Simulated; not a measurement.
# Be3Br: structure types compared

2 trial structures of Be3Br are relaxed, then compared.

Program: an electronic-structure code. Level of theory: DFT PBE, scalar-relativistic, plane waves, PAW. These are calculated values, not measurements.

### 1 Starting point

Symmetry: P6_3/mcm, No. 193, hexagonal system. Conventional cell: a = 5.512 Å, b = 5.512 Å, c = 5.366 Å, α = 90.00°, β = 90.00°, γ = 120.00°. Around Be (site symmetry m2m) lie 2 Br at 1.96 Å. Around Br (site symmetry -3m) lie 6 Be at 1.96 Å.

Structure file:

```
Be Br
1.0
     5.51197    0.00000    0.00000
    -2.75598    4.77350    0.00000
     0.00000    0.00000    5.36636
Be Br
6 2
Direct
  0.26000 0.00000 0.25000
  0.26000 0.26000 0.75000
  0.00000 0.26000 0.25000
  0.74000 0.00000 0.75000
  0.74000 0.74000 0.25000
  0.00000 0.74000 0.75000
  0.00000 0.00000 0.00000
  0.00000 0.00000 0.50000
```

This is candidate A: K3N type (P6_3/mcm, No. 193).

### 2 Probe: one point at the start (candidate A)

The input, input.yaml:

```yaml
crystal:
  lattice:
    - [5.5119661852, 0.0, 0.0]
    - [-2.7559830926, 4.7735027412, 0.0]
    - [0.0, 0.0, 5.3663552466]
  atoms:
    - { symbol: Be, position: [0.26, 0.0, 0.25] }
    - { symbol: Be, position: [0.26, 0.26, 0.75] }
    - { symbol: Be, position: [0.0, 0.26, 0.25] }
    - { symbol: Be, position: [0.74, 0.0, 0.75] }
    - { symbol: Be, position: [0.74, 0.74, 0.25] }
    - { symbol: Be, position: [0.0, 0.74, 0.75] }
    - { symbol: Br, position: [0.0, 0.0, 0.0] }
    - { symbol: Br, position: [0.0, 0.0, 0.5] }
basis:
  ecutwfc: 420
kpoints:
  mp_grid: { grid: [6, 6, 4] }
hamiltonian:
  xc: pbe
scf:
  occupations: { method: gaussian, width: 0.1 }
  lower_state_search: "off"
output:
  forces: true
  stress: true
  eigenvalues: true
```

On the command line:

```bash
$ dft run input.yaml --threads 1 --pin off --max-ram 2560MiB --backend cpu --events-out ev --progress --plain --runs-dir out
```

Standard output, cut to the lines that bear on the results:

```text
[...]
SCF converged after 7 iterations
Free energy (F): -6100.119152 eV
[...]
E sigma→0 (E₀):  -6100.105481 eV
Entropy (-TS):   -0.027343 eV (-3.418 meV/atom)
Fermi energy:    4.894022 eV
[...]
--- Forces (eV/Å), atoms counted from 1 ---
  atom   1  Be     5.61819087     0.00000000    -0.00000000
  atom   2  Be     2.80909543     4.86549601     0.00000000
  atom   3  Be    -2.80909543     4.86549601     0.00000000
  atom   4  Be    -5.61819087    -0.00000000     0.00000000
  atom   5  Be    -2.80909543    -4.86549601    -0.00000000
  atom   6  Be     2.80909543    -4.86549601    -0.00000000
  atom   7  Br     0.00000000     0.00000000     0.00000000
  atom   8  Br     0.00000000     0.00000000     0.00000000
[...]
--- Stress (GPa, compression-positive) ---
       12.583740       0.000000      -0.000000
        0.000000      12.583740       0.000000
       -0.000000       0.000000      52.266062
  P = ⅓ Tr σ = 25.8112 GPa (258.112 kbar)
--- Band table (eV; the first three rows and the last of 21) ---
  k-point 0: bands = ["-17.8071", "-15.2026", "-9.4738", "-5.7961", "-5.7961", "-3.9112", "-3.9112", "-0.5640", "0.6379", "2.6506", "2.6506", "4.2521", "4.2521", "4.9488", "5.7430", "6.0316", "6.6950", "6.6950", "7.6112", "7.6942", "7.6942"]
[...]
```

Run time: 6.3 s. Hardware: 1 thread of Arm Neoverse V1, shared host; peak memory 0.36 GiB.

Read-out: pressure 25.8 GPa, largest force 5.62 eV/Å, gap on this mesh none (metal). With stress or forces this large, a rough relaxation on a coarse mesh goes ahead of the careful one.

[end of part 1 of 4]
